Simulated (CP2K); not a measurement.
**CH7BGe (SMILES C[BH][GeH3]) at GFN2-xTB**

Aim: the energy change on altering one bond length of CH7BGe at GFN2-xTB, from 2 runs. 

The calculation is run with CP2K 2026.2.

3 further runs of the same task are left out: 3 set aside as unsound or not needed.

### Step 1. The structure to begin with

CH7BGe has 10 atoms, charge 0, and is taken as a singlet. As SMILES, `C[BH][GeH3]`. The shape is that of a PBE0-D4/def2-TZVP optimisation.

Bond lengths: C1–B2 1.548 Å, B2–Ge3 2.066 Å, C1–H4 1.093 Å, C1–H5 1.106 Å, C1–H6 1.092 Å, B2–H7 1.200 Å, Ge3–H8 1.543 Å, Ge3–H9 1.542 Å, Ge3–H10 1.542 Å. Some angles: C1–B2–Ge3 123.5°, C1–B2–H7 119.3°, Ge3–B2–H7 117.1°, B2–C1–H4 114.7°, B2–C1–H5 102.9°, B2–C1–H6 116.2°, B2–Ge3–H8 109.3°, B2–Ge3–H9 113.8°, B2–Ge3–H10 112.0°, H4–C1–H5 105.4°.

### Step 2. A single-point energy at GFN2-xTB

The input, molecule.pdb:

```
HETATM    1 C    MOL A   1      -1.211   0.848  -0.580  1.00  0.00           C
HETATM    2 B    MOL A   1      -0.014  -0.123  -0.720  1.00  0.00           B
HETATM    3 Ge   MOL A   1       1.111  -0.785   0.882  1.00  0.00          GE
HETATM    4 H    MOL A   1      -1.973   0.748  -1.357  1.00  0.00           H
HETATM    5 H    MOL A   1      -0.747   1.837  -0.750  1.00  0.00           H
HETATM    6 H    MOL A   1      -1.677   0.899   0.406  1.00  0.00           H
HETATM    7 H    MOL A   1       0.326  -0.482  -1.813  1.00  0.00           H
HETATM    8 H    MOL A   1       0.918  -2.307   1.048  1.00  0.00           H
HETATM    9 H    MOL A   1       0.729  -0.129   2.224  1.00  0.00           H
HETATM   10 H    MOL A   1       2.620  -0.558   0.662  1.00  0.00           H
END
```

The input, mol.inp:

```
&GLOBAL
   PROJECT mol
   RUN_TYPE ENERGY
   PRINT_LEVEL MEDIUM
&END GLOBAL
&FORCE_EVAL
   METHOD QS
   &DFT
      ! Quickstep
      &QS
         METHOD XTB
         EPS_DEFAULT 1.0E-10
         &XTB
            GFN_TYPE TBLITE
            &TBLITE
               METHOD GFN2
            &END TBLITE
            CHECK_ATOMIC_CHARGES F
         &END XTB
      &END QS
      ! no periodic images
      &POISSON
         PERIODIC NONE
         POISSON_SOLVER ANALYTIC
      &END POISSON
      &SCF
         SCF_GUESS ATOMIC
         EPS_SCF 1.0E-07
         MAX_SCF 150
         ADDED_MOS 4
         &DIAGONALIZATION
            ALGORITHM STANDARD
         &END DIAGONALIZATION
         &MIXING
            METHOD DIRECT_P_MIXING
            ALPHA 0.4
         &END MIXING
         &SMEAR ON
            METHOD FERMI_DIRAC
            ELECTRONIC_TEMPERATURE [K] 300
         &END SMEAR
      &END SCF
      &PRINT
         &MOMENTS
            PERIODIC F
            REFERENCE COM
            MAX_MOMENT 1
         &END MOMENTS
         &MO ON
            ENERGIES T
            OCCUPATION_NUMBERS T
            NDIGITS 6
            &EACH
               QS_SCF 0
            &END EACH
            ADD_LAST NUMERIC
         &END MO
         &HIRSHFELD OFF
         &END HIRSHFELD
      &END PRINT
   &END DFT
   &SUBSYS
      &CELL
         ABC 20.6 20.1 20
         PERIODIC NONE
      &END CELL
      &TOPOLOGY
         COORD_FILE_NAME molecule.pdb
         COORD_FILE_FORMAT PDB
         CONN_FILE_FORMAT OFF
         &CENTER_COORDINATES
         &END CENTER_COORDINATES
      &END TOPOLOGY
   &END SUBSYS
&END FORCE_EVAL
```

Launch:

```sh
$ OMP_NUM_THREADS=1 cp2k.psmp -i mol.inp > mol.out 2>&1
```

Standard output:

```text
CP2K| version string:                                       CP2K version 2026.2
[...]
 GLOBAL| Method name                                                        CP2K
[...]
 GLOBAL| Run type                                                         ENERGY
[...]
                             - Atoms:                                         10
[...]
                             - Spherical basis functions:                     24
[...]
 Number of electrons:                                                         18
[...]
  *** SCF run converged in    20 steps ***
[...]
  Fermi energy:                                                -0.30029867006063
[...]
 TB_DIPOLE| Moment [Debye]         -0.73011963       0.71512727      -0.49728260
 TB_DIPOLE| Derivative [a.u.]       0.00000000       0.00000000       0.00000000
[...]
 ENERGY| Total FORCE_EVAL ( QS ) energy [hartree]             -8.830326661385429
[...]
```

Wall time 0.22 s (1 thread of Arm Neoverse V2, shared host).

### Step 3. The distorted shape at the same level

The input, molecule.pdb:

```
HETATM    1 C    MOL A   1      -0.831   0.898  -0.191  1.00  0.00           C
HETATM    2 B    MOL A   1       0.367  -0.073  -0.331  1.00  0.00           B
HETATM    3 Ge   MOL A   1       1.492  -0.735   1.270  1.00  0.00          GE
HETATM    4 H    MOL A   1      -1.973   0.748  -1.357  1.00  0.00           H
HETATM    5 H    MOL A   1      -0.367   1.887  -0.361  1.00  0.00           H
HETATM    6 H    MOL A   1      -1.296   0.948   0.794  1.00  0.00           H
HETATM    7 H    MOL A   1       0.707  -0.432  -1.424  1.00  0.00           H
HETATM    8 H    MOL A   1       1.299  -2.258   1.437  1.00  0.00           H
HETATM    9 H    MOL A   1       1.110  -0.079   2.613  1.00  0.00           H
HETATM   10 H    MOL A   1       3.001  -0.509   1.051  1.00  0.00           H
END
```

The input, job.inp:

```
&GLOBAL
  PROJECT_NAME job
  RUN_TYPE ENERGY
  PRINT_LEVEL MEDIUM
&END GLOBAL

&FORCE_EVAL
  METHOD QS
  &DFT
    &QS
      METHOD XTB
      EPS_DEFAULT 1.0E-10
      &XTB
        GFN_TYPE TBLITE
        &TBLITE
          METHOD GFN2
        &END TBLITE
        CHECK_ATOMIC_CHARGES F
      &END XTB
    &END QS
    &POISSON
      PERIODIC NONE
      POISSON_SOLVER ANALYTIC
    &END POISSON
    ! SCF settings
    &SCF
      SCF_GUESS ATOMIC
      EPS_SCF 1.0E-07
      MAX_SCF 150
      ADDED_MOS 4
      &DIAGONALIZATION
        ALGORITHM STANDARD
      &END DIAGONALIZATION
      &MIXING
        METHOD DIRECT_P_MIXING
        ALPHA 0.4
      &END MIXING
      &SMEAR ON
        METHOD FERMI_DIRAC
        ELECTRONIC_TEMPERATURE [K] 300
      &END SMEAR
    &END SCF
    ! extra output
    &PRINT
      &MOMENTS
        PERIODIC F
        REFERENCE COM
        MAX_MOMENT 1
      &END MOMENTS
      &MO ON
        ENERGIES T
        OCCUPATION_NUMBERS T
        NDIGITS 6
        &EACH
          QS_SCF 0
        &END EACH
        ADD_LAST NUMERIC
      &END MO
      &HIRSHFELD OFF
      &END HIRSHFELD
    &END PRINT
  &END DFT
  &SUBSYS
    ! vacuum box
    &CELL
      ABC 21 20.1 20
      PERIODIC NONE
    &END CELL
    &TOPOLOGY
      COORD_FILE_NAME molecule.pdb
      COORD_FILE_FORMAT PDB
      CONN_FILE_FORMAT OFF
      &CENTER_COORDINATES
      &END CENTER_COORDINATES
    &END TOPOLOGY
  &END SUBSYS
&END FORCE_EVAL
```

Launch:

```sh
$ OMP_NUM_THREADS=1 cp2k.psmp -i job.inp > job.out 2>&1
```

Standard output:

```text
CP2K| version string:                                       CP2K version 2026.2
[...]
 GLOBAL| Method name                                                        CP2K
[...]
 GLOBAL| Run type                                                         ENERGY
[...]
                             - Atoms:                                         10
[...]
                             - Spherical basis functions:                     24
[...]
 Number of electrons:                                                         18
[...]
  *** SCF run converged in    19 steps ***
[...]
  Fermi energy:                                                -0.30896918407281
[...]
 TB_DIPOLE| Moment [Debye]         -0.01614390       0.56297687       0.07402155
 TB_DIPOLE| Derivative [a.u.]       0.00000000       0.00000000       0.00000000
[...]
 ENERGY| Total FORCE_EVAL ( QS ) energy [hartree]             -8.761892419694162
[...]
```

Run time: 0.22 s. Hardware: 1 thread of Arm Neoverse V2, shared host.

### Step 4. What came out

Level: GFN2-xTB.

| quantity | value |
| --- | --- |
| first shape: total energy | -8.83033 Eh |
| first shape: dipole moment (from atomic charges alone) | 1.14 D |
| first shape: HOMO energy | -10.46 eV |
| first shape: LUMO energy | -7.28 eV |
| first shape: HOMO–LUMO gap | 3.18 eV |
| first shape: dispersion energy | -10.93 kJ/mol |
| distorted shape: total energy | -8.76189 Eh |
| distorted shape: dipole moment (from atomic charges alone) | 0.57 D |
| distorted shape: HOMO energy | -10.53 eV |
| distorted shape: LUMO energy | -7.51 eV |
| distorted shape: HOMO–LUMO gap | 3.02 eV |
| distorted shape: dispersion energy | -12.13 kJ/mol |
| energy change with the C1–H4 bond stretched from 1.093 to 1.639 Å | 1.862 eV |

What this shows: One bond (distorted shape) is far stretched, which a spin-restricted single reference describes badly. With the C1–H4 bond stretched from 1.093 to 1.639 Å the energy rises by 1.86 eV (180 kJ/mol). The first shape isn't relaxed at this level, so the change isn't measured from a minimum. A restricted reference can't describe the breaking bond well at this length. The dipole (first shape) comes from point charges on the atoms alone, without atomic dipoles, so it is partial. The dipole (distorted shape) comes from point charges on the atoms alone, without atomic dipoles, so it is partial.
